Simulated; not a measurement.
**YS: a single-point run**

The task is a single-point run on YS. The structure is shown as the input types it.

Program: an electronic-structure code. Level of theory: DFT, PBE, all-electron LAPW, scalar-relativistic. These are calculated values, not measurements.

1 further run of the same task is left out (it didn't finish).

### 1 Starting point

Symmetry: Fm-3m, No. 225, cubic system. The conventional cell has a = 4.527 Å, b = 4.527 Å, c = 4.527 Å, α = 90.00°, β = 90.00°, γ = 90.00°. Around Y (site symmetry m-3m) lie 6 S at 2.26 Å. S (site symmetry m-3m) is surrounded by 6 Y at 2.26 Å.

As a file:

```
CELL_PARAMETERS angstrom
0.00000 2.26337 2.26337
2.26337 0.00000 2.26337
2.26337 2.26337 0.00000
ATOMIC_POSITIONS crystal
Y 0.50000 0.50000 0.50000
S 0.00000 0.00000 0.00000
```

### 2 The run

input.yaml

```yaml
crystal:
  lattice:
    - [0.0, 2.2633717031, 2.2633717031]
    - [2.2633717031, 0.0, 2.2633717031]
    - [2.2633717031, 2.2633717031, 0.0]
  atoms:
    - { symbol: "Y", position: [0.5, 0.5, 0.5] }
    - { symbol: S, position: [0.0, 0.0, 0.0] }
kpoints:
  mp_grid: { grid: [11, 11, 11] }
  band_path:
    path:
      - [0.0, 0.0, 0.0]
      - [0.5, 0.0, 0.5]
      - [0.625, 0.25, 0.625]
      - [0.375, 0.375, 0.75]
      - [0.0, 0.0, 0.0]
      - [0.5, 0.5, 0.5]
      - [0.5, 0.25, 0.75]
      - [0.5, 0.0, 0.5]
    npoints: 6
scf:
  occupations: { method: fermi_dirac, width: 0.05 }
  max_iter: 2
hamiltonian:
  xc: pbe
  pseudopotentials: { kind: all_electron, lapw: { basis_error: 0.001 } }
output:
  forces: true
  stress: true
  eigenvalues: true
  populations: true
```

The run is started by

```console
$ dft run input.yaml --threads 1 --pin off --max-ram 2048MiB --backend cpu --events-out ev --progress --plain --runs-dir out
```

What it wrote:

```text
Y: projections on atomic orbitals take those of the free atom 1s2 2s2 2p6 3s2 3p6 3d10 4s2 4p6 4d1 5s2, of charge +0.00 (hamiltonian.pseudopotentials.projection_atoms)
S: projections on atomic orbitals take those of the free atom 1s2 2s2 2p6 3s2 3p4, of charge +0.00 (hamiltonian.pseudopotentials.projection_atoms)
LAPW: plane waves up to 8.557 Å⁻¹, error target 1.0e-3 eV per atom; small_component_spin mean_spin; S in spheres of 1.040 Å, 14 of its electrons in bands, Dirac shells []; Y in spheres of 1.223 Å, 29 of its electrons in bands, Dirac shells []
Engine: dft
Pseudopotentials: kind: all_electron
Pseudopotential: Y, LAPW, valence charge 29, Koelling and Harmon's equation, gaussian nucleus
Pseudopotential: S, LAPW, valence charge 14, Koelling and Harmon's equation, gaussian nucleus
Functional definition: PBE
  parameter kappa = 0.804
  parameter beta = 0.06672455060314922
  exchange = pbe_x(kappa = kappa, mu = beta*pi^2/3)
  correlation = pbe_c(beta = beta)
Crystal: 2 atoms, lattice volume = 23.190 Å³
Basis set: ecut = 278.95456039905804 eV, 259 PW (Γ), exchange–correlation at level 2
Bands: 26, of which v1, the nominal top of the filled ones, is band 22 counted from 1 (21 counted from 0)
Symmetry: 48 space group operations
Space group: Fm-3m (ITA 225), of the structure as read, at distance tolerance 2.9e-5 Å
k-points: 56 of 1331
Non-local potential: Y, projectors of the file, none
Non-local potential: S, projectors of the file, none
Initial density: superposition of atomic densities (chi_scale 0.1, normalization cell, long waves kept (reshape's long-wave potential 0.00 eV rms))
Initial wavefunctions: plane waves of lowest kinetic energy (no species holds an atomic orbital)
Functional: x = pbe(κ = 0.804, μ = 0.2195149727645171), c = pbe(β = 0.06672455060314922)
iter 1 solved again at ethr=1.39e-3 eV; its pass at ethr=1.00e-1 eV (dr2=5.98e-1 eV) is discarded
SCF iter   1: F=—  HF=-102979.180746 eV  |F-HF|=—  |Δ(HF+E_count)|=         —  Δρ=4.51e-2  dr2=5.99e-1  ethr=1.39e-3  ⟨swp⟩=2.0  Hψ=9884  notcnv=0
preconditioner: auto → none  [insulator: Δε(μ)=0.177 eV  Ē_g=18.307 eV  σ=0.050 eV  W_gap=0.51  n_scr=14 (ndim 8)  ℏωp=29.9 eV  f_vac=0.000  D(μ)=0.81/eV (n_scr^D=8)  ε∞_Penn≈3.7]
iter 2 solved again at ethr=2.89e-5 eV; its pass at ethr=1.39e-3 eV (dr2=1.24e-2 eV) is discarded
SCF iter   2: F=—  HF=-102978.990472 eV  |F-HF|=—  |Δ(HF+E_count)|=   1.90e-1  Δρ=8.56e-3  dr2=1.24e-2  ethr=2.89e-5  ⟨swp⟩=2.0  Hψ=7440  notcnv=0
Error: did not converge after 2 iterations: onsite_residual = 1.87e-2 (threshold 1.00e-7), under the density mixer `msr1`, which `scf.mixing.algorithm: auto` chose by the deck's other keys (type `scf.mixing.algorithm: msr1` to keep it); raise `scf.max_iter`, which need not help a stalled SCF, or adjust the mixing (`scf.mixing`) or, under a smearing, its width (`scf.occupations.width`, in either direction: another width is another result); this SCF holds its density and magnetisation to the symmetry operations that it keeps, and cannot end on a state that breaks one of them: if the state sought breaks one, re-run with `crystal.symmetry.detect: false`, without `crystal.symmetry.time_reversal: true`, on a non-collinear deck whose state breaks time reversal, with `crystal.symmetry.time_reversal: false` beside it (there exact exchange or a DFT+U term alone can polarise the run; a magnetic state wants starting moments), where the deck allows it (that run may end on another state, and need not converge either) — the other mixer that `auto` picks from is left to try (`scf.mixing.algorithm: broyden`); it can need more iterations, either can converge an SCF that the other leaves open, and the two can end on different states; the input reference at `scf.mixing.algorithm` says more, and from which start to try it
```

Wall time 4.1 s (1 thread of Arm Neoverse V1, shared host); peak memory 0.29 GiB.

### 3 Diagnosis

No self-consistency after 2 cycles. The density residual dr2 fell from 0.599 to 0.0124 eV (threshold 1.0e-7) and was still falling. The test that failed last is that of the onsite residual, at 0.0187. Its last energy is not a result.

Look at the input: scf.max_iter is 2. The run was allowed too few self-consistency cycles to reach its threshold.

The cure: delete scf.max_iter (the default then holds).

### 4 Second try

input.yaml, as its differences from that of step 2:

```diff
@@ -23,3 +23,2 @@
   occupations: { method: fermi_dirac, width: 0.05 }
-  max_iter: 2
 hamiltonian:
```

The run is started by

```console
$ dft run input.yaml --threads 1 --pin off --max-ram 2048MiB --backend cpu --events-out ev --progress --plain --runs-dir out
```

The main lines of its log:

```text
[...]
Basis set: ecut = 278.95456039905804 eV, 259 PW (Γ), exchange–correlation at level 2
[...]
k-points: 56 of 1331
[...]
SCF iter   1: F=—  HF=-102979.180746 eV  |F-HF|=—  |Δ(HF+E_count)|=         —  Δρ=4.51e-2  dr2=5.99e-1  ethr=1.39e-3  ⟨swp⟩=2.0  Hψ=9884  notcnv=0
preconditioner: auto → none  [insulator: Δε(μ)=0.177 eV  Ē_g=18.307 eV  σ=0.050 eV  W_gap=0.51  n_scr=14 (ndim 8)  ℏωp=29.9 eV  f_vac=0.000  D(μ)=0.81/eV (n_scr^D=8)  ε∞_Penn≈3.7]
[...]
SCF iter   2: F=—  HF=-102978.990473 eV  |F-HF|=—  |Δ(HF+E_count)|=   1.90e-1  Δρ=8.56e-3  dr2=1.24e-2  ethr=2.89e-5  ⟨swp⟩=2.0  Hψ=7440  notcnv=0
[...]
SCF iter   5: F=—  HF=-102978.985358 eV  |F-HF|=—  |Δ(HF+E_count)|=   6.05e-6  Δρ=8.86e-5  dr2=5.80e-7  ethr=6.12e-8  ⟨swp⟩=3.0  Hψ=4149  notcnv=0
SCF iter   6: F=-102978.985358 eV  HF=-102978.985358 eV  |F-HF|=1.87e-8  |Δ(HF+E_count)|=   7.49e-7  Δρ=1.32e-5  dr2=1.39e-8  ethr=1.35e-9  ⟨swp⟩=3.0  Hψ=4236  notcnv=0
[...]
SCF converged after 6 iterations
Free energy (F): -102978.985358 eV
[...]
E sigma→0 (E₀):  -102978.981817 eV
[...]
Fermi energy:    24.706343 eV
[...]
  P = ⅓ Tr σ = 197.9380 GPa (1979.380 kbar)
[...]
```

Wall time 13 s (1 thread of Arm Neoverse V1, shared host); peak memory 0.32 GiB.

Residuals of both tries. The quantity is the density residual dr2, in eV.

| cycle | first try | second try |
| --- | --- | --- |
| 1 | 0.599 | 0.599 |
| 2 | 0.0124 | 0.0124 |
| 3 | - | 0.005 |
| 4 | - | 2.6e-5 |
| 5 | - | 5.8e-7 |
| 6 | - | 1.4e-8 |

### 5 Outcome

```
       quantity                        value
      first try  not converged, 2 SCF cycles
          cause  too low a cap on iterations
     second try      converged, 6 SCF cycles
   total energy              -102978.9854 eV
       pressure                   197.94 GPa
gap on the mesh    none (metal on this mesh)
  largest force                   0.000 eV/Å
```

In words: With the input mended the run converges in 6 SCF cycles. The structure is not at rest: the sound run finds 198 GPa, so these are no properties of the relaxed crystal. 
